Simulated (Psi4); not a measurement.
**TPSSh/6-31G(d) (spherical functions) run of SiNH4ClO (SMILES N[SiH](O)Cl)**

Aim: the vertical ionisation energy of SiNH4ClO at TPSSh/6-31G* (spherical functions), from 2 runs. 

The calculation is run with Psi4 1.11.

2 further runs of the same task are left out: 2 set aside as unsound or not needed.

## (1) Starting point

SiNH4ClO has 8 atoms, charge 0, and is taken as a singlet. As SMILES, `N[SiH](O)Cl`. Geometry: relaxed at PBE0-D4/def2-TZVP. This is one conformer, not always the lowest.

Bond lengths: N1–Si2 1.700 Å, Si2–O3 1.631 Å, Si2–Cl4 2.058 Å, N1–H5 1.006 Å, N1–H6 1.007 Å, Si2–H7 1.474 Å, O3–H8 0.960 Å. Angles: N1–Si2–O3 111.2°, N1–Si2–Cl4 104.5°, O3–Si2–Cl4 112.6°, N1–Si2–H7 117.4°, O3–Si2–H7 103.8°, Cl4–Si2–H7 107.5°, Si2–N1–H5 120.7°, Si2–N1–H6 121.4°, Si2–O3–H8 116.7°, H5–N1–H6 112.4°.

## (2) The energy at TPSSh/6-31G(d) (spherical functions)

clh4nosi.in

```
memory 2.2 GB

molecule {
  0 1
  N
  Si 1 r2
  O 2 r3 1 a3
  Cl 2 r4 3 a4 1 d4
  H 1 r5 2 a5 3 d5
  H 1 r6 5 a6 2 d6
  H 2 r7 3 a7 1 d7
  H 3 r8 2 a8 7 d8

  r2 = 1.699958
  r3 = 1.631159
  a3 = 111.16815
  r4 = 2.057647
  a4 = 112.62392
  d4 = -116.84752
  r5 = 1.005993
  a5 = 120.73598
  d5 = -147.44535
  r6 = 1.006997
  a6 = 112.38893
  d6 = 154.29842
  r7 = 1.474444
  a7 = 103.78735
  d7 = 127.15508
  r8 = 0.959805
  a8 = 116.72124
  d8 = 176.43377
  units angstrom
  symmetry c1
  no_reorient
  no_com
}

set basis 6-31G*
set puream true
set e_convergence 1e-09
set d_convergence 1e-08
set scf_type pk
set dft_radial_points 99
set dft_spherical_points 590

E, wfn = energy('tpssh', return_wfn=True)
oeprop(wfn, 'LOWDIN_CHARGES', 'MULLIKEN_CHARGES', 'DIPOLE', title='TPSSH')
```

Started as:

```
$ psi4 clh4nosi.in clh4nosi.out -n 1
```

clh4nosi.out:

```text
[...]
  Running in c1 symmetry.
[...]
  Nuclear repulsion =  228.759090327484358
[...]
  Multiplicity = 1
[...]
  Nalpha       = 25
  Nbeta        = 25
[...]
    Number of basis functions: 72
[...]
   @RKS iter   1:  -881.80909603529437    8.78324e-03   1.31433e-02 ADIIS/DIIS
[...]
   @RKS iter  11:  -882.18053888383918   -7.50333e-12   8.37788e-09 DIIS
[...]
    Orbital Energies [Eh]
    ---------------------
    Doubly Occupied:
       1A   -101.350975     2A    -66.042798     3A    -19.079809
       4A    -14.253080     5A     -9.359155     6A     -7.105393
       7A     -7.099435     8A     -7.099180     9A     -5.266018
      10A     -3.616120    11A     -3.613628    12A     -3.611401
      13A     -0.994591    14A     -0.845932    15A     -0.793472
      16A     -0.551628    17A     -0.492962    18A     -0.471064
      19A     -0.402020    20A     -0.382643    21A     -0.341232
      22A     -0.321566    23A     -0.300430    24A     -0.299765
      25A     -0.256126
[...]
  @RKS Final Energy:  -882.18053888383918
   => Energetics <=
    Nuclear Repulsion Energy =            228.7590903274843583
    One-Electron Energy =               -1673.1176510135485387
    Two-Electron Energy =                 622.1230782024550763
    DFT Exchange-Correlation Energy =     -59.9450564002300084
    Empirical Dispersion Energy =           0.0000000000000000
    VV10 Nonlocal Energy =                  0.0000000000000000
    Total Energy =                       -882.1805388838391764
[...]
 Multipole Moments:
 ------------------------------------------------------------------------------------
     Multipole            Electronic (a.u.)      Nuclear  (a.u.)        Total (a.u.)
 ------------------------------------------------------------------------------------
 L = 1.  Multiply by 2.5417464519 to convert [e a0] to [Debye]
 Dipole X            :          3.6962164           -4.0010597           -0.3048433
 Dipole Y            :          2.0256211           -2.3994612           -0.3738401
 Dipole Z            :          2.7136001           -3.7787573           -1.0651572
 Magnitude           :                                                    1.1692928
[...]
  Mulliken Charges: (a.u.)
   Center  Symbol    Alpha    Beta     Spin     Total
       1     N     3.94572  3.94572  0.00000 -0.89144
       2    SI     6.58141  6.58141  0.00000  0.83718
       3     O     4.34310  4.34310  0.00000 -0.68619
       4    CL     8.65446  8.65446  0.00000 -0.30893
       5     H     0.32230  0.32230  0.00000  0.35540
       6     H     0.32499  0.32499  0.00000  0.35002
       7     H     0.54824  0.54824  0.00000 -0.09649
       8     H     0.27978  0.27978  0.00000  0.44044
   Total alpha = 25.00000, Total beta = 25.00000, Total charge = -0.00000
[...]
```

It took 45 s on 1 thread of AMD EPYC 7R43 (Zen 3), shared host; peak memory 1.2 GiB.

## (3) The doublet cation: energy and gradient at UTPSSh/6-31G(d) (spherical functions)

job.inp

```
memory 2200 MB

molecule mol {
  1 2
  N     -1.41691665     1.67354146    -0.54613085
  Si     0.99097238    -0.42745605    -0.21788542
  O      1.04180601    -1.62762111     2.62086116
  Cl     0.32711159    -3.10217441    -2.96101186
  H     -2.30017464     1.88594667    -2.21608183
  H     -1.52482001     3.23596702     0.53479249
  H      3.58424354     0.52383208    -0.58316948
  H     -0.52817845    -2.26993902     3.26299010
  units au
  symmetry c1
}

set globals {
  reference            uks
  puream               true
  e_convergence        1e-09
  d_convergence        1e-08
  scf_type             pk
  dft_radial_points    99
  dft_spherical_points 590
  maxiter              100
}

energy_value, wavefunction = gradient("tpssh/6-31G*", return_wfn=True)
oeprop(wavefunction, "DIPOLE", "LOWDIN_CHARGES", "MULLIKEN_CHARGES")
```

Started as:

```
$ psi4 -i job.inp -o job.out -n 1
```

job.out:

```text
[...]
  Running in c1 symmetry.
[...]
  Nuclear repulsion =  228.759091881909143
[...]
  Multiplicity = 2
[...]
  Nalpha       = 25
  Nbeta        = 24
[...]
    Number of basis functions: 72
[...]
   @UKS iter   1:  -881.36934246899341    4.48537e-01   1.32238e-02 DIIS/ADIIS
[...]
   @UKS iter  19:  -881.81225308266619   -7.95808e-13   3.36744e-09 DIIS
[...]
   @S^2 Observed:                7.558749206E-01
[...]
    Orbital Energies [Eh]
    ---------------------
    Alpha Occupied:
       1A   -101.573389     2A    -66.279587     3A    -19.307686
       4A    -14.593987     5A     -9.580479     6A     -7.327463
       7A     -7.322250     8A     -7.319132     9A     -5.505658
      10A     -3.854626    11A     -3.853955    12A     -3.850833
      13A     -1.219687    14A     -1.166535    15A     -1.015242
      16A     -0.796087    17A     -0.789078    18A     -0.730880
      19A     -0.648635    20A     -0.624806    21A     -0.580193
      22A     -0.565179    23A     -0.543953    24A     -0.518180
      25A     -0.511323
    Alpha Virtual:
[...]
  @UKS Final Energy:  -881.81225308266619
   => Energetics <=
    Nuclear Repulsion Energy =            228.7590918819091428
    One-Electron Energy =               -1661.0846238472870482
    Two-Electron Energy =                 610.1433347221327494
    DFT Exchange-Correlation Energy =     -59.6300558394210896
    Empirical Dispersion Energy =           0.0000000000000000
    VV10 Nonlocal Energy =                  0.0000000000000000
    Total Energy =                       -881.8122530826661887
[...]
  -Total Gradient:
     Atom            X                  Y                   Z
    ------   -----------------  -----------------  -----------------
       1        0.009214434659    -0.026333073606     0.005749531441
       2       -0.045426011528     0.055753894208     0.000731801180
       3       -0.002091122754    -0.007285972291     0.004503154659
       4        0.000336148826    -0.005279126028    -0.002220965402
       5        0.017867119974     0.000477921956     0.012550084530
       6        0.004366212549    -0.015075614315    -0.011008529617
       7        0.003751640632    -0.011307707875     0.001963023592
       8        0.011980365352     0.009063928761    -0.012284167865
[...]
 Multipole Moments:
 ------------------------------------------------------------------------------------
     Multipole            Electronic (a.u.)      Nuclear  (a.u.)        Total (a.u.)
 ------------------------------------------------------------------------------------
 L = 1.  Multiply by 2.5417464519 to convert [e a0] to [Debye]
 Dipole X            :         -0.1803116           -1.0728176           -1.2531292
 Dipole Y            :         -2.8988921            5.0317101            2.1328181
 Dipole Z            :         -2.6465491            3.0944870            0.4479379
 Magnitude           :                                                    2.5139399
[...]
  Mulliken Charges: (a.u.)
   Center  Symbol    Alpha    Beta     Spin     Total
       1     N     4.17297  3.44241  0.73056 -0.61538
       2    SI     6.54544  6.60148 -0.05605  0.85308
       3     O     4.35265  4.24467  0.10798 -0.59732
       4    CL     8.61740  8.46084  0.15656 -0.07824
       5     H     0.26231  0.28432 -0.02201  0.45336
       6     H     0.26216  0.28499 -0.02283  0.45285
       7     H     0.53008  0.42232  0.10777  0.04760
       8     H     0.25698  0.25896 -0.00198  0.48405
   Total alpha = 25.00000, Total beta = 24.00000, Total charge =  1.00000
[...]
```

Wall time 2.2 min (1 thread of AMD EPYC 7R43 (Zen 3), shared host); peak memory 1.2 GiB.

## (4) Outcome

Level: TPSSh/6-31G* (spherical functions).

| quantity | value |
| --- | --- |
| singlet SiNH4ClO: total energy | -882.18054 Eh |
| singlet SiNH4ClO: dipole moment | 2.97 D |
| singlet SiNH4ClO: HOMO energy | -6.97 eV |
| singlet SiNH4ClO: LUMO energy | 1.11 eV |
| singlet SiNH4ClO: HOMO–LUMO gap | 8.08 eV |
| doublet cation: total energy | -881.81225 Eh |
| doublet cation: HOMO energy (highest over α and β) | -13.76 eV |
| doublet cation: LUMO energy (lowest over α and β) | -12.87 eV |
| doublet cation: ⟨S²⟩ | 0.756 |
| doublet cation: largest force on an atom | 3.698 eV/Å |
| vertical ionisation energy (to the doublet cation) | 10.022 eV |

Removing an electron at fixed nuclei costs 10.02 eV (967 kJ/mol). −ε(HOMO) before ionisation, 6.97 eV, is 3.05 eV below this ionisation energy. Mulliken charges (singlet SiNH4ClO) run from -0.89 on N1 to +0.84 on Si2. Mulliken charges (doublet cation) run from -0.62 on N1 to +0.85 on Si2; they depend strongly on the basis.
